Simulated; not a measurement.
**Alloy of Li2O and Li2S (28 of 32 O sites exchanged), 96 atoms**

How does this alloy cell relax, and what gap do PBEsol and r²SCAN give?

All numbers are computed with an electronic-structure code (PAW, plane waves).

## (1) Starting point

96 atoms (64 Li, 28 S, 4 O); a = 11.055 Å, b = 11.055 Å, c = 11.055 Å, α = 90.00°, β = 90.00°, γ = 90.00°. All atoms were shaken off their sites by about 0.02 Å along each axis.

Plan of the steps: (2) PBEsol cell relaxation at the single k point (¼, ¼, ¼), on 1 × NVIDIA H100 80GB HBM3 with 2 threads of AMD EPYC 7R13; (3) r²SCAN single point at the single k point (¼, ¼, ¼), on 1 × NVIDIA H100 80GB HBM3 with 2 threads of AMD EPYC 7R13.

## (2) PBEsol relaxation of the cell and the positions

The input, in.yaml:

```yaml
crystal:
  lattice:
    - [11.055412, 0.000000, 0.000000]
    - [0.000000, 11.055412, 0.000000]
    - [0.000000, 0.000000, 11.055412]
  atoms:
    - { symbol: Li, position: [0.373124, 0.124582, 0.125313] }
    - { symbol: Li, position: [0.374545, 0.125175, 0.626947] }
    - { symbol: Li, position: [0.373878, 0.625132, 0.122882] }
    - { symbol: Li, position: [0.374687, 0.625282, 0.623357] }
    - { symbol: Li, position: [0.878132, 0.124350, 0.126135] }
    - { symbol: Li, position: [0.877495, 0.125288, 0.624852] }
    - { symbol: Li, position: [0.873778, 0.626016, 0.125117] }
    - { symbol: Li, position: [0.874918, 0.623136, 0.626943] }
    - { symbol: Li, position: [0.125260, 0.370695, 0.121729] }
    - { symbol: Li, position: [0.124149, 0.377969, 0.626411] }
    - { symbol: Li, position: [0.124726, 0.873694, 0.120611] }
    - { symbol: Li, position: [0.126054, 0.874891, 0.627486] }
    - { symbol: Li, position: [0.622714, 0.373720, 0.127606] }
    - { symbol: Li, position: [0.624648, 0.374901, 0.624208] }
    - { symbol: Li, position: [0.628011, 0.871700, 0.125782] }
    - { symbol: Li, position: [0.625471, 0.873556, 0.626359] }
    - { symbol: Li, position: [0.123650, 0.126666, 0.375999] }
    - { symbol: Li, position: [0.124493, 0.125938, 0.872051] }
    - { symbol: Li, position: [0.124548, 0.622898, 0.377047] }
    - { symbol: Li, position: [0.126054, 0.627514, 0.875055] }
    - { symbol: Li, position: [0.624936, 0.125277, 0.373349] }
    - { symbol: Li, position: [0.625885, 0.126459, 0.876208] }
    - { symbol: Li, position: [0.627568, 0.622756, 0.378020] }
    - { symbol: Li, position: [0.627601, 0.623596, 0.872304] }
    - { symbol: Li, position: [0.125509, 0.127082, 0.124964] }
    - { symbol: Li, position: [0.125897, 0.124287, 0.623520] }
    - { symbol: Li, position: [0.125915, 0.624969, 0.125057] }
    - { symbol: Li, position: [0.125276, 0.623611, 0.626398] }
    - { symbol: Li, position: [0.625746, 0.126527, 0.125905] }
    - { symbol: Li, position: [0.624262, 0.122701, 0.626276] }
    - { symbol: Li, position: [0.625780, 0.623943, 0.127393] }
    - { symbol: Li, position: [0.625618, 0.625197, 0.625876] }
    - { symbol: Li, position: [0.373316, 0.372654, 0.375634] }
    - { symbol: Li, position: [0.373758, 0.377957, 0.875814] }
    - { symbol: Li, position: [0.375263, 0.876682, 0.375625] }
    - { symbol: Li, position: [0.376100, 0.873855, 0.874641] }
    - { symbol: Li, position: [0.874035, 0.372300, 0.375308] }
    - { symbol: Li, position: [0.876087, 0.374621, 0.871955] }
    - { symbol: Li, position: [0.874367, 0.876605, 0.377676] }
    - { symbol: Li, position: [0.877341, 0.873023, 0.873877] }
    - { symbol: Li, position: [0.376642, 0.374220, 0.125381] }
    - { symbol: Li, position: [0.373115, 0.376253, 0.625314] }
    - { symbol: Li, position: [0.376762, 0.875927, 0.125926] }
    - { symbol: Li, position: [0.375179, 0.874678, 0.626407] }
    - { symbol: Li, position: [0.872423, 0.371507, 0.125584] }
    - { symbol: Li, position: [0.876061, 0.373377, 0.626707] }
    - { symbol: Li, position: [0.876209, 0.874663, 0.124634] }
    - { symbol: Li, position: [0.872835, 0.874615, 0.624729] }
    - { symbol: Li, position: [0.375860, 0.126424, 0.371738] }
    - { symbol: Li, position: [0.376858, 0.125055, 0.875912] }
    - { symbol: Li, position: [0.375608, 0.623990, 0.373103] }
    - { symbol: Li, position: [0.373652, 0.626692, 0.875268] }
    - { symbol: Li, position: [0.877611, 0.125346, 0.372742] }
    - { symbol: Li, position: [0.875553, 0.124886, 0.871443] }
    - { symbol: Li, position: [0.875623, 0.625780, 0.376512] }
    - { symbol: Li, position: [0.875564, 0.626420, 0.877496] }
    - { symbol: Li, position: [0.121096, 0.377000, 0.376184] }
    - { symbol: Li, position: [0.121684, 0.375018, 0.869189] }
    - { symbol: Li, position: [0.124536, 0.874941, 0.374743] }
    - { symbol: Li, position: [0.125804, 0.872565, 0.872678] }
    - { symbol: Li, position: [0.623688, 0.378549, 0.374295] }
    - { symbol: Li, position: [0.621231, 0.373735, 0.872234] }
    - { symbol: Li, position: [0.625831, 0.874331, 0.377571] }
    - { symbol: Li, position: [0.624572, 0.871804, 0.875490] }
    - { symbol: S, position: [0.001077, 0.999169, 0.003130] }
    - { symbol: S, position: [0.994021, 0.003155, 0.503575] }
    - { symbol: S, position: [0.998379, 0.500310, 0.999478] }
    - { symbol: S, position: [0.998501, 0.501362, 0.499457] }
    - { symbol: S, position: [0.499512, 0.000478, 0.000552] }
    - { symbol: S, position: [0.500639, 0.998455, 0.499235] }
    - { symbol: S, position: [0.501981, 0.500120, 0.003223] }
    - { symbol: S, position: [0.499833, 0.499834, 0.500292] }
    - { symbol: S, position: [0.252211, 0.250019, 0.997400] }
    - { symbol: S, position: [0.751445, 0.249158, 0.001925] }
    - { symbol: S, position: [0.751519, 0.250874, 0.497728] }
    - { symbol: S, position: [0.747539, 0.752302, 0.996117] }
    - { symbol: S, position: [0.750422, 0.749906, 0.501977] }
    - { symbol: S, position: [0.250617, 0.997377, 0.249012] }
    - { symbol: S, position: [0.250881, 0.000701, 0.752426] }
    - { symbol: S, position: [0.250014, 0.498879, 0.249077] }
    - { symbol: S, position: [0.249042, 0.497592, 0.750138] }
    - { symbol: S, position: [0.750851, 0.000315, 0.247868] }
    - { symbol: S, position: [0.750671, 0.001936, 0.750525] }
    - { symbol: S, position: [0.747067, 0.502047, 0.744629] }
    - { symbol: S, position: [0.001195, 0.249134, 0.246170] }
    - { symbol: S, position: [0.998178, 0.247744, 0.752287] }
    - { symbol: S, position: [0.998811, 0.746590, 0.249598] }
    - { symbol: S, position: [0.999802, 0.751181, 0.749409] }
    - { symbol: S, position: [0.499348, 0.249196, 0.248084] }
    - { symbol: S, position: [0.503698, 0.250032, 0.751278] }
    - { symbol: S, position: [0.501087, 0.747822, 0.247971] }
    - { symbol: S, position: [0.503347, 0.750928, 0.748650] }
    - { symbol: O, position: [0.248585, 0.249706, 0.498655] }
    - { symbol: O, position: [0.252137, 0.750025, 0.001344] }
    - { symbol: O, position: [0.247695, 0.750936, 0.496233] }
    - { symbol: O, position: [0.749632, 0.502343, 0.246215] }
  symmetry: { detect: false }
kpoints:
  mp_grid: { grid: [1, 1, 1], shift: [0.25, 0.25, 0.25] }
hamiltonian:
  xc: pbesol
scf:
  occupations: { method: fermi_dirac, width: 0.01 }
relax:
  f_tol: 0.03
  max_steps: 80
  escape_saddle: false
  adjacent_minimum: "off"
  cell: { fix: [shape] }
output:
  forces: true
  eigenvalues: true
  populations: true
```

Started as:

```console
> dft run in.yaml --threads 2 --pin off --max-ram 30400MiB --runs-dir r --events-out ev --progress --plain --backend cuda --devices 0, --max-vram 18GiB
```

Log:

```text
Pseudopotentials: kind: paw
Functional definition: PBEsol
  exchange = pbesol_x
  correlation = pbesol_c
Crystal: 96 atoms, lattice volume = 1351.216 Å³
Basis set: ecut = 420 eV, 26529 PW (Γ), exchange–correlation on 150×150×150 points (8 copies of the dense FFT grid, shifted against one another)
Bands: 288, of which v1, the nominal top of the filled ones, is band 192 counted from 1 (191 counted from 0)
Symmetry: 1 space group operations
k-points: 1
Non-local potential: Li, projectors of the file, l = 0: 3, l = 1: 2, l = 2: 1
Non-local potential: S, projectors of the file, l = 0: 2, l = 1: 2, l = 2: 2
Non-local potential: O, projectors of the file, l = 0: 2, l = 1: 2, l = 2: 1
PAW form: soft (Blöchl's): semilocal exchange-correlation on the pseudo side does not see the compensation charge
PAW frozen core: S, regenerated for the run's functional, and the local potential with it (the file was generated under x = pbe(κ = 0.804, μ = 0.2195149727645171), c = pbe(β = 0.06672455060314922))
PAW frozen core: O, regenerated for the run's functional, and the local potential with it (the file was generated under x = pbe(κ = 0.804, μ = 0.2195149727645171), c = pbe(β = 0.06672455060314922))
PAW one-centre angular grid: Li, 110 points (default); XC on 64 Gauss nodes
PAW one-centre angular grid: S, 110 points (default); XC on 64 Gauss nodes
PAW one-centre angular grid: O, 110 points (default); XC on 64 Gauss nodes
Initial density: superposition of atomic densities (neutral atoms: chi_scale 0, normalization atom), corrected by the library's trained network
Initial wavefunctions: pseudopotential atomic-orbital guess
Functional: x = pbesol(κ = 0.804, μ = 0.12345679012345678), c = pbesol(β = 0.046)
SCF iter   1: F=—  HF=-40131.830624 eV  |F-HF|=—  |Δ(HF+E_count)|=         —  Δρ=5.65e-3  dr2=5.07e-1  ethr=1.77e-3  ⟨swp⟩=6.0  Hψ=1224  notcnv=0  defer=71
preconditioner: auto → Resta (q_TF=auto, 2.212 Å⁻¹)  ε∞=3.3  [insulator: Δε(μ)=3.171 eV  Ē_g=10.579 eV  σ=0.010 eV  W_gap=1.00  n_scr=250 (ndim 8)  ℏωp=16.2 eV  f_vac=0.000  D(μ)=0.00/eV (n_scr^D=0)  ε∞_Penn≈3.3]
SCF iter   2: F=—  HF=-40131.651263 eV  |F-HF|=—  |Δ(HF+E_count)|=   1.79e-1  Δρ=1.92e-3  dr2=7.58e-2  ethr=1.32e-4  ⟨swp⟩=2.0  Hψ=466  notcnv=0  defer=90
SCF iter   3: F=—  HF=-40131.630671 eV  |F-HF|=—  |Δ(HF+E_count)|=   2.06e-2  Δρ=4.54e-4  dr2=4.43e-3  ethr=1.97e-5  ⟨swp⟩=2.0  Hψ=300  notcnv=0  defer=90
SCF iter   4: F=—  HF=-40131.631422 eV  |F-HF|=—  |Δ(HF+E_count)|=   7.51e-4  Δρ=1.25e-4  dr2=3.92e-4  ethr=1.15e-6  ⟨swp⟩=3.0  Hψ=326  notcnv=0  defer=90
SCF iter   5: F=—  HF=-40131.629699 eV  |F-HF|=—  |Δ(HF+E_count)|=   1.72e-3  Δρ=2.53e-5  dr2=1.32e-5  ethr=1.02e-7  ⟨swp⟩=2.0  Hψ=294  notcnv=0  defer=90
SCF iter   6: F=—  HF=-40131.630773 eV  |F-HF|=—  |Δ(HF+E_count)|=   1.07e-3  Δρ=8.89e-6  dr2=1.67e-6  ethr=3.43e-9  ⟨swp⟩=2.0  Hψ=323  notcnv=0  defer=90
SCF iter   7: F=-40131.630773 eV  HF=-40131.630773 eV  |F-HF|=3.02e-8  |Δ(HF+E_count)|=   6.47e-7  Δρ=2.25e-6  dr2=6.61e-8  ethr=2.60e-11  ⟨swp⟩=14.0  Hψ=2025  notcnv=0
SCF 1 converged in 7 iterations: F = -40131.630773 eV  dr2 = 6.61e-8
relax step   1: F+E_penalty+E_count = -40131.63077319 eV  Δ(F+E_penalty+E_count) = +0.000e0 eV  max|allowed force component| = 6.465e-1 eV/Å  Δτ_max = 0.0000 Å  P = +0.985 GPa  Ω = 1351.216 Å³  fix = [alpha, beta, gamma, b/a, c/a]  reactions: b/a +0.004, c/a -0.009 GPa; alpha +0.031, beta +0.086, gamma +0.068 GPa/rad  (7 SCF iters, dr2 threshold 1.00e-7 eV, accepted)
[... 13 lines left out ...]
relax step   2: F+E_penalty+E_count = -40134.25433438 eV  Δ(F+E_penalty+E_count) = -2.624e0 eV  max|allowed force component| = 2.904e-1 eV/Å  Δτ_max = 0.1961 Å  P = +0.334 GPa  Ω = 1347.686 Å³  energy of the carried Pulay correction = +9.207e-4 eV  fix = [alpha, beta, gamma, b/a, c/a]  reactions: b/a +0.013, c/a +0.016 GPa; alpha +0.051, beta +0.078, gamma +0.075 GPa/rad  (6 SCF iters, dr2 thresho [...]
[... 5 lines left out ...]
relax step   3: F+E_penalty+E_count = -40134.44348725 eV  Δ(F+E_penalty+E_count) = -1.892e-1 eV  max|allowed force component| = 4.725e-2 eV/Å  Δτ_max = 0.0670 Å  P = +0.009 GPa  Ω = 1354.220 Å³  energy of the carried Pulay correction = -7.814e-4 eV  fix = [alpha, beta, gamma, b/a, c/a]  reactions: b/a +0.026, c/a +0.028 GPa; alpha +0.089, beta +0.072, gamma +0.075 GPa/rad  (6 SCF iters, dr2 thresh [...]
[... 6 lines left out ...]
relax step   4: F+E_penalty+E_count = -40134.44881905 eV  Δ(F+E_penalty+E_count) = -5.332e-3 eV  max|allowed force component| = 4.296e-3 eV/Å  Δτ_max = 0.0217 Å  P = -0.002 GPa  Ω = 1354.383 Å³  energy of the carried Pulay correction = -8.238e-4 eV  fix = [alpha, beta, gamma, b/a, c/a]  reactions: b/a +0.026, c/a +0.027 GPa; alpha +0.107, beta +0.074, gamma +0.074 GPa/rad  (6 SCF iters, dr2 thresh [...]
[... 16 lines left out ...]
relax step   5: F+E_penalty+E_count = -40134.44914395 eV  Δ(F+E_penalty+E_count) = -3.249e-4 eV  max|allowed force component| = 4.296e-3 eV/Å  Δτ_max = 0.0000 Å  P = -0.002 GPa  Ω = 1354.383 Å³  fix = [alpha, beta, gamma, b/a, c/a]  reactions: b/a +0.026, c/a +0.027 GPa; alpha +0.108, beta +0.074, gamma +0.074 GPa/rad  stress off target by 1.70e-3 GPa on what of the cell is left free  SCF on the b [...]
SCF converged after 8 iterations
Free energy (F): -40134.449144 eV
Harris-Foulkes:  -40134.449144 eV  (|F-HF|=0.00e0)
Internal energy: -40134.449144 eV  (E = F + TS)
E sigma→0 (E₀):  -40134.449144 eV
Fermi energy:    4.369263 eV
--- Per-component energies (eV) ---
  E_band       = -5564.265849
  E_kinetic    = 5159.100547
  E_local      = -12768.637492  (includes V_loc(G=0)·N_el)
  E_nonlocal   = -1127.863125
  E_hartree    = 3986.377844
  E_xc         = -3712.266867
  E_vxc        = -3768.239092  (∫ρ·V_xc dr)
  E_paw        = -18222.773888  (= ΣΔE_a)
  E_vpaw       = -1031.392652  (= ΣTr[D̂ρ^β])
  E_aug_tail   = 0.010274  (compensation charges beyond the density's cutoff)
  E_ewald      = -13450.272170
  E_core_change = 1.875732  (= ΣΔE_core)
  E_smearing   = -0.000000  (= −TS)
  E_closure    = -0.000000  (closes the sum)
  Σ components = -40134.449144   (vs F -40134.449144, Δ=0.00e0)
--- Forces (eV/Å), atoms counted from 1 ---
  atom   1  Li    -0.00058217    -0.00155129    -0.00127035
  atom   2  Li     0.00071565    -0.00136517     0.00147914
  atom   3  Li     0.00179831    -0.00042742    -0.00173035
  atom   4  Li     0.00243416    -0.00100887    -0.00145725
  atom   5  Li    -0.00033204    -0.00030782    -0.00143170
  atom   6  Li     0.00046454    -0.00018012     0.00063658
  atom   7  Li    -0.00343252    -0.00087050    -0.00336288
  atom   8  Li     0.00071975    -0.00068146    -0.00018385
  atom   9  Li    -0.00110294     0.00011904    -0.00050857
  atom  10  Li    -0.00055066    -0.00202253    -0.00034706
  atom  11  Li     0.00004784    -0.00166458     0.00052182
  atom  12  Li     0.00084336    -0.00208273     0.00013767
  atom  13  Li    -0.00093415    -0.00210747    -0.00162208
  atom  14  Li     0.00142899    -0.00292824    -0.00176588
  atom  15  Li    -0.00011019     0.00050427    -0.00277713
  atom  16  Li     0.00109514     0.00037970    -0.00096566
  atom  17  Li    -0.00130220    -0.00008597    -0.00072825
  atom  18  Li     0.00098306    -0.00083970     0.00116039
  atom  19  Li     0.00142198     0.00033466    -0.00140386
  atom  20  Li     0.00090864    -0.00261307     0.00016732
  atom  21  Li     0.00106111    -0.00075859    -0.00187224
  atom  22  Li     0.00344477    -0.00088482     0.00077835
  atom  23  Li    -0.00268129    -0.00204566    -0.00321369
  atom  24  Li     0.00226484    -0.00166494    -0.00221945
  atom  25  Li     0.00140252    -0.00022886    -0.00063395
  atom  26  Li    -0.00027330     0.00113010     0.00140400
  atom  27  Li    -0.00022226     0.00088013    -0.00149222
  atom  28  Li    -0.00239128     0.00185874     0.00110869
  atom  29  Li    -0.00067861     0.00092407     0.00137614
  atom  30  Li    -0.00225203     0.00040368    -0.00035928
  atom  31  Li     0.00277610     0.00091848     0.00092603
  atom  32  Li    -0.00171783     0.00304388     0.00205645
  atom  33  Li     0.00197022    -0.00382286    -0.00097349
  atom  34  Li     0.00429646    -0.00125359    -0.00132354
  atom  35  Li     0.00206302    -0.00040881    -0.00293545
  atom  36  Li     0.00099509    -0.00082521    -0.00060227
  atom  37  Li    -0.00120843    -0.00290356    -0.00314207
  atom  38  Li    -0.00194141    -0.00128855     0.00206939
  atom  39  Li     0.00012301    -0.00056460     0.00006687
  atom  40  Li     0.00160290     0.00118557     0.00014708
  atom  41  Li     0.00261710     0.00055917     0.00087443
  atom  42  Li     0.00042608     0.00035292    -0.00113158
  atom  43  Li    -0.00053253    -0.00041934     0.00073866
  atom  44  Li     0.00039142     0.00214856     0.00134610
  atom  45  Li    -0.00029964     0.00035104     0.00144060
  atom  46  Li    -0.00198089    -0.00027810     0.00092613
  atom  47  Li    -0.00067310     0.00136105    -0.00115859
  atom  48  Li    -0.00153955     0.00320611     0.00140000
  atom  49  Li     0.00141870     0.00223570    -0.00157307
  atom  50  Li     0.00022779     0.00134371     0.00134541
  atom  51  Li    -0.00122485     0.00220223     0.00244852
  atom  52  Li     0.00137983    -0.00099947     0.00285319
  atom  53  Li    -0.00241363     0.00013760    -0.00203635
  atom  54  Li    -0.00332966     0.00013435     0.00310745
  atom  55  Li     0.00005807     0.00017535    -0.00005732
  atom  56  Li    -0.00298512     0.00027973    -0.00012334
  atom  57  Li    -0.00006224    -0.00239653    -0.00005509
  atom  58  Li    -0.00109388     0.00036092    -0.00046229
  atom  59  Li    -0.00288868     0.00122539    -0.00042714
  atom  60  Li     0.00038995     0.00349668     0.00141618
  atom  61  Li     0.00099707     0.00138506     0.00148792
  atom  62  Li     0.00037079     0.00099820     0.00239988
  atom  63  Li    -0.00042094    -0.00040892     0.00167527
  atom  64  Li    -0.00263105     0.00240088     0.00111437
  atom  65  S      0.00083038    -0.00151843    -0.00035737
  atom  66  S     -0.00087900    -0.00062655     0.00086038
  atom  67  S      0.00120981     0.00060365     0.00172717
  atom  68  S      0.00052961    -0.00056130     0.00015469
  atom  69  S     -0.00066381    -0.00082095    -0.00018594
  atom  70  S     -0.00034555    -0.00217345     0.00171271
  atom  71  S      0.00007138    -0.00011237     0.00097120
  atom  72  S     -0.00070727    -0.00007732     0.00036113
  atom  73  S     -0.00094658     0.00110225     0.00010629
  atom  74  S      0.00070854     0.00153414     0.00092774
  atom  75  S      0.00031722     0.00183366    -0.00113000
  atom  76  S      0.00084581    -0.00157940     0.00187250
  atom  77  S      0.00000131    -0.00084057    -0.00054042
  atom  78  S     -0.00068465    -0.00123967     0.00059958
  atom  79  S      0.00027380     0.00024025     0.00020521
  atom  80  S     -0.00010233     0.00031098     0.00011703
  atom  81  S     -0.00067131     0.00004390    -0.00074640
  atom  82  S      0.00114156     0.00069389     0.00063940
  atom  83  S      0.00072205    -0.00101833     0.00018877
  atom  84  S      0.00086570     0.00150636    -0.00043386
  atom  85  S     -0.00001511     0.00163025     0.00169631
  atom  86  S      0.00099044     0.00028950    -0.00213160
  atom  87  S      0.00050905     0.00082625    -0.00025676
  atom  88  S      0.00033586     0.00043357    -0.00174718
  atom  89  S     -0.00084131     0.00202006     0.00159000
  atom  90  S     -0.00072888     0.00102805     0.00050902
  atom  91  S     -0.00185309     0.00026236    -0.00004892
  atom  92  S      0.00002193     0.00099633    -0.00245350
  atom  93  O      0.00021076     0.00141590    -0.00140279
  atom  94  O     -0.00143428    -0.00204917     0.00156400
  atom  95  O     -0.00211622    -0.00087669    -0.00088312
  atom  96  O      0.00305541     0.00257719     0.00325009
  max |Σ_I F_I| component: 1.94e-6 eV/Å
--- Stress (GPa, compression-positive) ---
       -0.054790      -0.074176      -0.074091
       -0.074176       0.024689      -0.107722
       -0.074091      -0.107722       0.025012
  P = ⅓ Tr σ = -0.0017 GPa (-0.017 kbar)
--- Band table (eV) ---
  k-point 0: bands = [... 180 lower levels ..., "2.0441", "2.1146", "2.1466", "2.1750", "2.1952", "2.2136", "2.2431", "2.2883", "2.3340", "2.3379", "2.5152", "2.5214", "6.2128", "6.2889", "6.2954", "6.9728", "7.0113", "7.0655", "7.1564", "7.1833", "7.2684", "7.3928", "7.5184", "7.5819", ... 84 higher levels ...]
--- Relaxed structure (4 steps of the walk, 4 accepted, 1 SCFs on fresh bases) ---
  F+E_penalty+E_count = -40134.44914395 eV   max|allowed force component| = 4.296e-3 eV/Å   (the final SCF, on the basis selected at the relaxed cell)
  cell:  # Å, volume = 1354.3829 Å³
    - [11.06404204459068, -1.488980334389953e-144, -3.1756898970364863e-144]
    - [-1.488980334389953e-144, 11.06404204459068, -1.3739574599627604e-144]
    - [-3.1756898970364863e-144, -1.3739574599627604e-144, 11.06404204459068]
  atoms:
    - { symbol: Li, position: [0.375089311694547, 0.1229188636182701, 0.12835582522552255] }
    - { symbol: Li, position: [0.3637201910047235, 0.13383512174415252, 0.6146001211767772] }
[... 94 atoms left out; the next input holds them all, rounded ...]
--- Löwdin populations: 96 sites ---
  site symbol       q [e]
     0     Li      2.3600
     1     Li      2.3443
[... 94 atoms left out ...]
  spilling = 0.013056 (of n_electrons = 384.000000)
```

Wall time 30 s (1 × NVIDIA H100 80GB HBM3 with 2 threads of AMD EPYC 7R13, shared host); peak host memory 1.4 GiB.

Step by step (solves on a freshly chosen basis count as rows, and their energies jump a little):

| accepted step | energy change (eV) | largest force component (eV/Å) | SCF cycles | pressure (GPa) |
| --- | --- | --- | --- | --- |
| 1 | 0.000 | 0.647 | 7 | 0.98 |
| 2 | -2.624 | 0.290 | 6 | 0.33 |
| 3 | -2.813 | 0.047 | 6 | 0.01 |
| 4 | -2.818 | 0.004 | 6 | 0.00 |
| 5 | -2.818 | 0.004 | 8 | 0.00 |

Largest shifts, less the median shift:

| atom | shift (Å) | dx | dy | dz |
| --- | --- | --- | --- | --- |
| Li10 | 0.239 | 0.131 | -0.132 | -0.150 |
| Li45 | 0.236 | -0.076 | 0.181 | 0.132 |
| Li13 | 0.235 | 0.138 | 0.156 | 0.108 |
| Li28 | 0.230 | 0.122 | 0.127 | -0.147 |
| Li35 | 0.221 | -0.122 | -0.151 | 0.106 |
| Li55 | 0.218 | -0.088 | -0.135 | -0.147 |
| Li49 | 0.217 | -0.123 | 0.097 | 0.150 |
| Li12 | 0.217 | 0.120 | -0.110 | -0.143 |

|  | before | after | change |
| --- | --- | --- | --- |
| a (Å) | 11.055 | 11.064 | +0.08 % |
| b (Å) | 11.055 | 11.064 | +0.08 % |
| c (Å) | 11.055 | 11.064 | +0.08 % |
| volume (Å³/atom) | 14.075 | 14.108 | +0.23 % |

Bond lengths by pair after relaxation (within a distance cut, which drops stretched bonds):

| pair | count | mean (Å) | spread (Å) | least | most |
| --- | --- | --- | --- | --- | --- |
| Li–O | 32 | 2.202 | 0.016 | 2.167 | 2.229 |
| Li–S | 224 | 2.426 | 0.021 | 2.380 | 2.471 |

At the single k point (¼, ¼, ¼) the filled levels end at 2.521 eV and the empty ones begin at 6.213 eV, a spacing of 3.69 eV.

[end of part 1 of 2]
